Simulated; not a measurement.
# HSE06/STO-3G run of GaH3 (SMILES [H][Ga]([H])[H])

What is the energy change on altering one bond length of GaH3 at HSE06/STO-3G? 

Program for the calculation: unnamed code.

81 further runs of the same task are left out: 49 that didn't finish, 32 set aside as unsound or not needed.

**1. The molecule**

The species is GaH3 (4 atoms), meant as a singlet with charge 0. As SMILES, `[H][Ga]([H])[H]`. The shape comes from GFN2-xTB, which is rough for such elements, and wasn't checked as a minimum.

Bond lengths: Ga1–H2 1.567 Å, Ga1–H3 1.567 Å, Ga1–H4 1.566 Å. Angles: H2–Ga1–H3 120.0°, H2–Ga1–H4 120.0°, H3–Ga1–H4 120.0°.

**2. The energy at HSE06/STO-3G**

The input, job.yaml:

```yaml
crystal:
  periodic: [false, false, false]
  atoms:
    - {symbol: Ga, position_ang: [-0.000160, 0.000060, 0.001280]}
    - {symbol: H, position_ang: [1.566090, -0.029140, 0.013370]}
    - {symbol: H, position_ang: [-0.757820, 1.371010, -0.018620]}
    - {symbol: H, position_ang: [-0.808110, -1.341930, 0.003970]}
basis:
  gaussian:
    orbitals: STO-3G
hamiltonian:
  xc: {name: HSE06}
accuracy: high
```

On the command line:

```sh
$ dft run job.yaml --threads 1 --pin off --max-ram 2610MiB --events-out events.jsonl --progress --plain --runs-dir runs
```

What it wrote:

```text
Warning: RAYON_NUM_THREADS=1 ignored (pool sized by the plan → 1); use --threads N
Functional definition: HSE06
  name "HSE06"
  parameter a = 0.25
  parameter omega = 0.11/bohr
  exchange = pbe_x - a*pbe_x_sr(omega) + a*exact_x_sr(omega)
  correlation = pbe_c
262 factors; integrals over basis functions are off by at most 5.8e-9 eV
48 factors; integrals over basis functions are off by at most 1.3e-9 eV
mean field evaluation 1: about -51357.2950 eV, gradient 4.1e2 eV
mean field evaluation 2: about -51762.2069 eV, gradient 7.1e1 eV
mean field evaluation 4: about -51236.0553 eV, gradient 3.2e2 eV
mean field evaluation 8: about -51770.1142 eV, gradient 6.8e1 eV
mean field evaluation 16: about -51803.3381 eV, gradient 7.4e0 eV
mean field evaluation 32: about -51803.5237 eV, gradient 1.0e-3 eV
mean field evaluation 64: about -51803.5237 eV, gradient 5.9e-2 eV
mean field evaluation 96: about -51803.5237 eV, gradient 9.9e-4 eV
mean field evaluation 128: about -51802.5057 eV, gradient 7.7e0 eV
mean field evaluation 160: about -51797.4378 eV, gradient 3.9e1 eV
mean field evaluation 192: about -51803.4464 eV, gradient 2.8e0 eV
mean field evaluation 224: about -51803.4849 eV, gradient 4.5e-1 eV
mean field -51803.52374810 eV, -1903.7443840530 hartree, gradient 1.3e-8 eV, S^2 0.000000; 12 other end points of the search recorded, 0 dependent functions left out
reference -51803.52374985 eV, -1903.7443841175 hartree; 17, 17 occupied and 4, 4 virtual orbitals, 262 factors
Total energy: -51803.52374985 eV, -1903.7443841175 hartree
```

It took 35 s on 1 thread of Arm Neoverse V1, shared host.

**3. The distorted shape**

The input, job.yaml:

```yaml
crystal:
  periodic: [false, false, false]
  atoms:
    - symbol: Ga
      position_ang: [0.189238, -0.342646, 0.006255]
    - symbol: H
      position_ang: [1.755488, -0.371846, 0.018345]
    - symbol: H
      position_ang: [-0.757820, 1.371010, -0.018620]
    - symbol: H
      position_ang: [-0.618712, -1.684636, 0.008945]
basis:
  gaussian:
    orbitals: STO-3G
hamiltonian:
  xc: {name: HSE06}
accuracy: high
```

On the command line:

```sh
$ dft run job.yaml --threads 1 --pin off --max-ram 2610MiB --events-out events.jsonl --progress --plain --runs-dir runs
```

What it wrote:

```text
Warning: RAYON_NUM_THREADS=1 ignored (pool sized by the plan → 1); use --threads N
Functional definition: HSE06
  name "HSE06"
  parameter a = 0.25
  parameter omega = 0.11/bohr
  exchange = pbe_x - a*pbe_x_sr(omega) + a*exact_x_sr(omega)
  correlation = pbe_c
259 factors; integrals over basis functions are off by at most 2.5e-8 eV
49 factors; integrals over basis functions are off by at most 9.6e-10 eV
mean field evaluation 1: about -51297.8333 eV, gradient 3.6e2 eV
mean field evaluation 2: about -51757.0580 eV, gradient 6.7e1 eV
mean field evaluation 4: about -51309.9657 eV, gradient 3.6e2 eV
mean field evaluation 8: about -51784.9274 eV, gradient 5.4e1 eV
mean field evaluation 16: about -51802.1893 eV, gradient 7.5e-2 eV
mean field evaluation 32: about -51802.0966 eV, gradient 2.4e0 eV
mean field evaluation 64: about -51802.0949 eV, gradient 6.6e-1 eV
mean field -51802.13403066 eV, -1903.6933128791 hartree, gradient 2.3e-8 eV, S^2 0.000000; 6 other end points of the search recorded, 0 dependent functions left out
reference -51802.13403243 eV, -1903.6933129443 hartree; 17, 17 occupied and 4, 4 virtual orbitals, 259 factors
Total energy: -51802.13403243 eV, -1903.6933129443 hartree
```

It took 2.8 s on 1 thread of Arm Neoverse V1, shared host.

**4. Results**

At HSE06/STO-3G:

| quantity | value |
| --- | --- |
| first shape: total energy | -1903.74438 Eh |
| distorted shape: total energy | -1903.69331 Eh |
| energy change with the Ga1–H3 bond stretched from 1.567 to 1.958 Å | 1.390 eV |

With the Ga1–H3 bond stretched from 1.567 to 1.958 Å the energy rises by 1.39 eV (134 kJ/mol). The first shape isn't relaxed at this level, so the change isn't measured from a minimum. The minimal basis adds a large error of its own.
